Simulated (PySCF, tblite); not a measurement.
**C₇H₆P₂: geometry, infrared bands and NMR shifts**

Wanted: the infrared bands and NMR shifts of C₇H₆P₂ (`C#Cc1pccc(C)p1`), by calculation.

Programs: tblite 0.8.0 and PySCF 2.14.0, with density-fitted response routines of our own. Each step states its level of theory. These are calculated values for one molecule in the gas phase, unless marked as measured. Atoms count from 0, in the outputs and in this text.

### Step 1. Starting geometry

15 atoms, charge 0, multiplicity 1; geometry from: force field or distance geometry start.

Bonds of the start (Å): C0–C1 1.22, C1–C2 1.43, C2–P3 1.73, P3–C4 1.72, C4–C5 1.38, C5–C6 1.37, C6–C7 1.49, C6–P8 1.76, P8–C2 1.73, C0–H9 1.06, C4–H10 1.10, C5–H11 1.10, C7–H12 1.09, C7–H13 1.12, C7–H14 1.11.

### Step 2. Geometry optimisation with GFN2-xTB

Job settings and geometry (Å):

```
{"job": {"kind": "relax", "xc": "GFN2-xTB", "basis": "xTB"}, "charge": 0, "multiplicity": 1}
C      3.173700    -3.031000    -0.713800
C      2.420600    -2.082300    -0.545600
C      1.535200    -0.982200    -0.327500
P      2.015200     0.615400     0.144000
C      0.751800     1.769600     0.341200
C     -0.595200     1.555500     0.129300
C     -1.135800     0.357800    -0.256600
C     -2.619300     0.332700    -0.414800
P     -0.177600    -1.087300    -0.540800
H      3.824600    -3.858900    -0.849700
H      1.053600     2.782900     0.639900
H     -1.266800     2.409000     0.294400
H     -2.992400    -0.482300    -1.040100
H     -2.853000     1.287000    -0.954300
H     -3.139100     0.422100     0.566800
```

The run is started by

```sh
> OMP_NUM_THREADS=1 python probes_run.py task.json out
```

This one command runs all jobs of the session in turn.

Output:

```text
step      E/eV     max force
  0    -623.78139    3.381
  1    -624.06892    3.293
  2    -624.14118    4.993
  3    -624.33964    0.972
  4    -624.40731    1.406
  5    -624.52239    1.836
  6    -624.61223    1.118
  7    -624.67320    0.684
  8    -624.69706    0.289
  9    -624.70469    0.192
 10    -624.70974    0.210
 11    -624.71249    0.157
 12    -624.71387    0.086
 13    -624.71476    0.076
 14    -624.71574    0.087
 15    -624.71684    0.093
 16    -624.71780    0.095
 17    -624.71851    0.066
 18    -624.71906    0.055
 19    -624.71956    0.053
 20    -624.71998    0.055
 21    -624.72030    0.049
 22    -624.72055    0.047
 23    -624.72077    0.042
 24    -624.72095    0.032
 25    -624.72108    0.026
 26    -624.72118    0.026
 27    -624.72126    0.021
 28    -624.72133    0.026
 29    -624.72143    0.028
 30    -624.72153    0.028
 31    -624.72163    0.025
 32    -624.72171    0.022
 33    -624.72178    0.021
 34    -624.72186    0.029
 35    -624.72198    0.039
 36    -624.72211    0.031
 37    -624.72223    0.030
 38    -624.72233    0.028
 39    -624.72244    0.032
 40    -624.72253    0.031
 41    -624.72258    0.015
 42    -624.72260    0.013
 43    -624.72261    0.011
 44    -624.72263    0.017
 45    -624.72266    0.021
 46    -624.72270    0.016
 47    -624.72273    0.018
 48    -624.72276    0.018
 49    -624.72280    0.023
 50    -624.72285    0.023
 51    -624.72290    0.028
 52    -624.72294    0.032
 53    -624.72299    0.028
 54    -624.72306    0.032
 55    -624.72313    0.030
 56    -624.72319    0.021
 57    -624.72326    0.019
 58    -624.72334    0.032
 59    -624.72344    0.040
 60    -624.72354    0.029
 61    -624.72362    0.022
 62    -624.72369    0.022
 63    -624.72377    0.032
 64    -624.72384    0.027
 65    -624.72388    0.014
 66    -624.72389    0.016
 67    -624.72391    0.012
 68    -624.72393    0.011
 69    -624.72397    0.012
 70    -624.72401    0.014
 71    -624.72406    0.016
 72    -624.72410    0.020
 73    -624.72416    0.024
 74    -624.72425    0.024
 75    -624.72435    0.022
 76    -624.72444    0.024
 77    -624.72452    0.025
 78    -624.72462    0.021
 79    -624.72469    0.020
 80    -624.72472    0.018
 81    -624.72474    0.016
 82    -624.72475    0.010
 83    -624.72477    0.007
```

Along the way: (not every step is listed)

| step | energy from step 0 (eV) | largest force (eV/Å) |
| --- | --- | --- |
| 0 | 0.0000 | 3.3814 |
| 1 | -0.2875 | 3.2935 |
| 2 | -0.3598 | 4.9931 |
| 3 | -0.5583 | 0.9721 |
| 4 | -0.6259 | 1.4062 |
| 5 | -0.7410 | 1.8355 |
| 6 | -0.8308 | 1.1178 |
| 7 | -0.8918 | 0.6841 |
| 8 | -0.9157 | 0.2891 |
| 15 | -0.9355 | 0.0929 |
| 22 | -0.9392 | 0.0467 |
| 29 | -0.9400 | 0.0284 |
| 36 | -0.9407 | 0.0314 |
| 43 | -0.9412 | 0.0109 |
| 50 | -0.9415 | 0.0234 |
| 57 | -0.9419 | 0.0187 |
| 64 | -0.9425 | 0.0271 |
| 71 | -0.9427 | 0.0155 |
| 78 | -0.9432 | 0.0212 |
| 79 | -0.9433 | 0.0199 |
| 80 | -0.9433 | 0.0181 |
| 81 | -0.9434 | 0.0161 |
| 82 | -0.9434 | 0.0105 |
| 83 | -0.9434 | 0.0073 |

Close pairs (by a distance rule), those that changed most:

| bond | before (Å) | after (Å) | change (Å) |
| --- | --- | --- | --- |
| C7–H13 | 1.121 | 1.090 | -0.030 |
| C7–H14 | 1.114 | 1.090 | -0.024 |
| C2–P8 | 1.729 | 1.751 | +0.022 |
| C0–C1 | 1.223 | 1.203 | -0.020 |
| C1–C2 | 1.429 | 1.412 | -0.017 |
| C2–P3 | 1.734 | 1.751 | +0.017 |
| C5–C6 | 1.370 | 1.386 | +0.016 |
| C4–H10 | 1.099 | 1.085 | -0.014 |

The final coordinates are the input of the step that follows.

### Step 3. Infrared spectrum with GFN2-xTB

Job settings and geometry (Å):

```
{"job": {"kind": "ir", "xc": "GFN2-xTB", "basis": "xTB"}, "charge": 0, "multiplicity": 1}
C      3.005444    -2.867038    -0.714543
C      2.266005    -1.935226    -0.532961
C      1.399263    -0.842109    -0.317878
P      2.185973     0.628664     0.213903
C      0.852295     1.722707     0.377496
C     -0.489820     1.497612     0.149297
C     -1.088812     0.321945    -0.275042
C     -2.582256     0.319896    -0.455714
P     -0.288674    -1.187890    -0.629313
H      3.652843    -3.677310    -0.870810
H      1.134453     2.716686     0.707250
H     -1.158408     2.336234     0.320594
H     -2.931640    -0.654170    -0.794582
H     -2.879991     1.069607    -1.189398
H     -3.081091     0.558382     0.484133
```

Output:

```text
mode    cm-1     km/mol
  1      77.3      1.26
  2     100.6      0.02
  3     111.8      0.25
  4     117.1      0.08
  5     224.3      0.05
  6     287.6      0.17
  7     320.3      0.39
  8     320.9      0.06
  9     346.2      0.22
 10     413.1      0.22
 11     446.5      0.84
 12     476.7      1.80
 13     563.9      0.07
 14     633.9     16.82
 15     635.1     24.30
 16     664.3      0.12
 17     709.4      2.83
 18     769.6      7.76
 19     813.0      0.69
 20     903.8      0.04
 21     991.2      6.15
 22    1007.9      6.27
 23    1017.9      5.47
 24    1114.0      1.49
 25    1156.4     25.50
 26    1207.7      6.89
 27    1307.9      1.11
 28    1403.1      6.29
 29    1406.3      0.17
 30    1476.5      4.93
 31    1478.2      8.17
 32    1483.5      2.82
 33    2217.2      0.01
 34    2989.2     21.87
 35    3000.7      1.14
 36    3006.8     64.21
 37    3020.7     10.99
 38    3027.6     25.37
 39    3394.2      4.79
```

Hardware: 1 thread of Arm Neoverse V1, shared host.

Which atoms move in the most intense modes:

| cm⁻¹ | km/mol | atoms |
| --- | --- | --- |
| 634 | 16.8 | H9 79 %, C0 10 % |
| 635 | 24.3 | H9 83 %, C0 11 % |
| 1156 | 25.5 | C6 46 %, C7 15 %, H11 11 % |
| 1478 | 8.2 | C5 58 %, C6 19 % |
| 2989 | 21.9 | H14 46 %, H13 45 % |
| 3007 | 64.2 | H11 58 %, H13 15 %, H14 15 % |
| 3021 | 11.0 | H12 90 % |
| 3028 | 25.4 | H10 85 % |

### Step 4. Shielding tensors: PBE0/pcSseg-1

Settings changed since step 3:

```diff
@@ -1,2 +1,2 @@
-{"job": {"kind": "ir", "xc": "GFN2-xTB", "basis": "xTB"}, "charge": 0, "multiplicity": 1}
+{"job": {"kind": "nmr", "xc": "PBE0", "basis": "pcSseg-1"}, "charge": 0, "multiplicity": 1}
 C      3.005444    -2.867038    -0.714543
```

Method: GIAO PBE0/pcSseg-1 NMR shielding, non-relativistic, gas phase.

Output:

```text
coarse grid: 14576 points
cycle   1  E = -952.2204998510  dE =  1.441e+00  |g| = 4.119e-01  |ddm| = 4.297e+00
cycle   2  E = -952.2070122759  dE =  1.349e-02  |g| = 4.529e-01  |ddm| = 1.062e+00
cycle   3  E = -952.2612664725  dE = -5.425e-02  |g| = 1.112e-01  |ddm| = 6.115e-01
cycle   4  E = -952.2643706982  dE = -3.104e-03  |g| = 5.420e-02  |ddm| = 1.899e-01
cycle   5  E = -952.2650861981  dE = -7.155e-04  |g| = 2.135e-02  |ddm| = 6.932e-02
cycle   6  E = -952.2651981032  dE = -1.119e-04  |g| = 4.800e-03  |ddm| = 2.424e-02
cycle   7  E = -952.2652033169  dE = -5.214e-06  |g| = 2.027e-03  |ddm| = 7.781e-03
final grid: 134544 points
cycle   8  E = -952.3219124220  dE = -2.671e-05  |g| = 8.700e-03  |ddm| = 5.787e-02
cycle   9  E = -952.3218867874  dE =  2.563e-05  |g| = 1.292e-02  |ddm| = 2.269e-02
cycle  10  E = -952.3219333136  dE = -4.653e-05  |g| = 1.780e-03  |ddm| = 1.491e-02
cycle  11  E = -952.3219340615  dE = -7.479e-07  |g| = 6.013e-04  |ddm| = 2.217e-03
cycle  12  E = -952.3219341471  dE = -8.552e-08  |g| = 2.058e-04  |ddm| = 7.613e-04
cycle  13  E = -952.3219341576  dE = -1.051e-08  |g| = 4.587e-05  |ddm| = 2.381e-04
cycle  14  E = -952.3219341581  dE = -4.995e-10  |g| = 2.134e-05  |ddm| = 8.675e-05
converged SCF energy = -952.3219341581

GIAO shielding tensors (ppm)
atom      isotropic    diamagn.    paramagn.     s11        s22        s33       span
  0 C       76.666     258.846    -182.179     37.600     52.417    139.982    102.382
  1 C       96.118     243.553    -147.435     -7.745     -5.192    301.291    309.036
  2 C       -7.858     270.828    -278.686   -228.283     25.186    179.524    407.808
  3 P       37.691     965.973    -928.282   -332.623    -74.117    519.812    852.435
  4 C       23.319     261.575    -238.256   -135.215     30.568    174.604    309.819
  5 C       49.650     251.773    -202.123    -56.181     33.938    171.194    227.375
  6 C        7.268     265.486    -258.218   -152.781     -7.087    181.672    334.453
  7 C      157.871     244.418     -86.547    141.150    148.274    184.190     43.040
  8 P       25.096     968.383    -943.287   -303.753    -86.497    465.539    769.292
  9 H       27.049      33.836      -6.786     24.182     25.180     31.787      7.605
 10 H       22.355      29.683      -7.328     20.113     20.129     26.823      6.709
 11 H       23.493      31.595      -8.102     18.500     23.272     28.708     10.208
 12 H       28.762      28.898      -0.136     23.969     28.922     33.397      9.428
 13 H       28.683      27.615       1.068     24.248     27.226     34.575     10.327
 14 H       28.683      28.019       0.665     24.282     27.190     34.578     10.296
```

Run time: 48 s. Hardware: 1 thread of Arm Neoverse V1, shared host; peak memory 0.86 GiB.

The references, computed at this level on geometries of the same kind, shield at (ppm): 1H TMS 31.72, 13C TMS 186.9, 31P H3PO4 318.4. Their shielding less the atom's gives the shift. The references are single molecules in the gas phase. Atoms listed in one row are averaged.

| atoms | environment | σ (ppm) | δ (ppm) | δ scaled to CDCl3 |
| --- | --- | --- | --- | --- |
| C2 | substituted aromatic carbon | -7.9 | 194.8 | 188.2 |
| C6 | substituted aromatic carbon | 7.3 | 179.7 | 173.4 |
| C4 | aromatic CH | 23.3 | 163.6 | 157.8 |
| C5 | aromatic CH | 49.7 | 137.3 | 132.1 |
| C0 | terminal alkyne carbon | 76.7 | 110.3 | 105.7 |
| C1 | alkyne carbon | 96.1 | 90.8 | 86.7 |
| C7 | methyl carbon on an aromatic ring | 157.9 | 29.1 | 26.4 |
| H10 | hydrogen on an aromatic CH | 22.36 | 9.36 | 8.93 |
| H11 | hydrogen on an aromatic CH | 23.49 | 8.22 | 7.86 |
| H9 | hydrogen on a terminal alkyne carbon | 27.05 | 4.67 | 4.51 |
| H12, H13, H14 | hydrogen on a methyl carbon on an aromatic ring | 28.71 | 3.01 | 2.94 |
| P8 | phosphorus bonded to 2 C, in a 6-membered ring | 25.1 | 293.3 | – |
| P3 | phosphorus bonded to 2 C, in a 6-membered ring | 37.7 | 280.7 | – |

The scaled column applies a straight-line fit of computed shieldings to shifts measured in CDCl3 (root-mean-square error 0.16 ppm for H, 1.9 ppm for C).

Charges from the same density, by scheme (e):

| atoms | Mulliken | IAO | Hirshfeld | ESP fit |
| --- | --- | --- | --- | --- |
| C0 | -0.36 | -0.23 | -0.10 | -0.43 |
| C1 | 0.48 | -0.02 | -0.07 | 0.04 |
| C2 | -0.85 | -0.46 | -0.11 | 0.22 |
| P3 | 0.55 | 0.42 | 0.12 | -0.18 |
| C4 | -0.37 | -0.37 | -0.10 | 0.09 |
| C5 | 0.00 | -0.12 | -0.04 | -0.58 |
| C6 | -0.56 | -0.19 | -0.04 | 0.50 |
| C7 | -0.16 | -0.42 | -0.12 | -0.54 |
| P8 | 0.59 | 0.40 | 0.12 | -0.24 |

Mayer bond orders: C0–C1 2.27, C1–C2 1.10, C2–P3 1.26, P3–C4 1.30, C4–C5 1.48, C5–C6 1.38, C6–C7 1.07, C6–P8 1.29, P8–C2 1.25.

Ring of atoms C2, P3, C4, C5, C6, P8: NICS(0) -6.5, NICS(1) -9.6, NICS(1)zz -22.6 ppm.

Orbitals, density, ELF and potential are computed afterwards from the orbital file.

Frontier orbitals at PBE0/pcSseg-1, with the share of their density that lies nearest to each atom:

| orbital | energy (eV) | lies on |
| --- | --- | --- |
| HOMO | -6.99 | C0 26 %; C2 18 %; P3 17 % |
| LUMO | -2.28 | C2 22 %; P8 20 %; P3 16 % |

ELF in a plane through or near 13 of the atoms.

Ten even steps from ' ' (0.00) to '@' (1.00):
```
                                                        
                                                        
                              ..                        
                  --++::    %%@@%%                      
                ++@@@@##  --@@@@@@                      
              ..%%@@@@##==++@@@@**                      
                **@@::##==##++==::==@@##                
                  ++..++--%%==@@==@@@@@@::              
          ::==--....##%%==..--==**@@@@%%                
        ..==##%%**##--::++  ..%%%%--                    
      **@@%%..####++**####==%%..::##----                
      @@@@@@::**%%++::**::**++##%%++::**::              
      @@@@@@**####--  **::----::====::==..              
      ..++----==--  ..@@@@@@%%  %%@@@@::                
              ..    ..%%@@@@##  %%@@@@--                
                      ==##**::  --@@%%..                
                                                        
                                                        
                                                        
                                                        
```
The map spans 15.4 Å across and 11.2 Å up, centred on the molecule. Atoms in the plane (x, y in Å): C0 (-4.1, -0.7), C1 (-3.0, -0.3), C2 (-1.6, 0.1), P3 (-1.4, 1.8), C4 (0.3, 2.0), C5 (1.3, 1.0), C6 (1.1, -0.4), C7 (2.3, -1.2), P8 (-0.5, -1.2), H9 (-5.1, -1.0), H10 (0.6, 3.0), H11 (2.3, 1.3), H12 (2.0, -2.3).

On the surface of density 0.002 e/bohr³ the electrostatic potential runs from -0.80 V near C0 to 1.26 V near H9.

### Step 5. What came out

| quantity | value |
| --- | --- |
| strongest single infrared mode (GFN2-xTB) | 3007 cm⁻¹, 64 km/mol |
| zero-point energy (GFN2-xTB) | 63.8 kcal/mol |
| 13C shifts against TMS (PBE0/pcSseg-1) | 194.8, 179.7, 163.6, 137.3, 110.3, 90.8, 29.1 ppm |
| 1H shifts against TMS (PBE0/pcSseg-1) | 9.36, 8.22, 4.67, 3.01 ppm |
| 31P shifts against H3PO4 (PBE0/pcSseg-1) | 293.3, 280.7 ppm |
| surface potential, least and greatest | -0.80 V and 1.26 V |

Relaxing lowered the energy by 0.943 eV in 83 steps; the bonded pair that moved most is C7–H13, from 1.121 to 1.090 Å. No mode is imaginary among the 39: a minimum at this level. The strongest single mode, at 3007 cm⁻¹, moves mainly H11. GFN2-xTB is a fitted tight-binding method: band positions and strengths are rough. Its intensities can rank the bands wrongly. At PBE0/pcSseg-1: The largest span, 852 ppm, is at P3, where the paramagnetic term is -928 ppm. NICS(1)zz of -23 ppm above the planar ring from C2 marks a diatropic (aromatic) ring current. At PBE0/pcSseg-1, counted by nearest atom on the grid, the HOMO lies on C0 26 %; C2 18 %, the LUMO on C2 22 %; P8 20 %.
